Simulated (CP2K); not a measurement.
NiMoIrPdW:

```
Ni Mo Pd Ir W
1.0
     2.76616    0.00000    0.00000
    -1.38308    2.39557    0.00000
     0.00000    0.00000   11.02292
Ni Mo Pd Ir W
1 1 1 1 1
Cartesian
  0.0000 1.5971 6.5820
  0.0000 0.0000 4.5276
  1.3831 0.7985 8.7654
  1.3831 0.7985 2.2002
  0.0000 1.5971 10.9936
```

The cell was built by a generator and needn't be a form met in nature.

Program: CP2K 2026.2. Alike in all runs: task band structure; potentials or basis GTH_POTENTIALS Ni GTH-PBE-q18, Pd GTH-PBE-q18, Ir GTH-PBE-q17, W GTH-PBE-q14; POTENTIAL_UZH Mo GTH-PBE-q14; TZVP-MOLOPT-SR-GTH, TZVP-MOLOPT-PBE-GTH basis; spin collinear, ferromagnetic start; cell as given; k mesh 11 × 11 × 3.

Order these runs on this cell by their pressure, lowest first.
A. level LDA; smearing fermi-dirac 0.05 eV; NGRIDS 5; points a segment of the path (NPOINTS) 8; bands added on the path 4; CUTOFF of the grids 1000 Ry
B. level PBEsol; smearing fermi-dirac 0.05 eV; NGRIDS 5; points a segment of the path (NPOINTS) 8; bands added on the path 4; CUTOFF of the grids 1000 Ry
C. level PBE; smearing fermi-dirac 0.1 eV; NGRIDS 4; points a segment of the path (NPOINTS) 10; bands added on the path 2; CUTOFF of the grids 600 Ry
D. level RPBE; smearing fermi-dirac 0.05 eV; NGRIDS 5; points a segment of the path (NPOINTS) 8; bands added on the path 4; CUTOFF of the grids 1000 Ry

A (-13.4 GPa), B (-8.7 GPa), C (0.0 GPa), D (3.5 GPa).

Caveats: the basis of atomic orbitals isn't converged, which shifts pressures, moduli and gaps; the potentials were made for another functional, which shifts forces and pressure (some runs).

Wall-clock times with 5 atoms in the input: LDA band structure, 14 min; PBE band structure, 15 min; PBEsol band structure, 18 min; RPBE band structure, 24 min. They ran on 6 threads of AMD EPYC 9R45 (Zen 5) or Intel Xeon Platinum 8488C (Sapphire Rapids). Launch command: `OMP_NUM_THREADS=6 cp2k.psmp -i nimoirpdw_bands.inp -o nimoirpdw_bands.out`. Each time covers all that its run computed. The hosts were shared, so the times are rough.
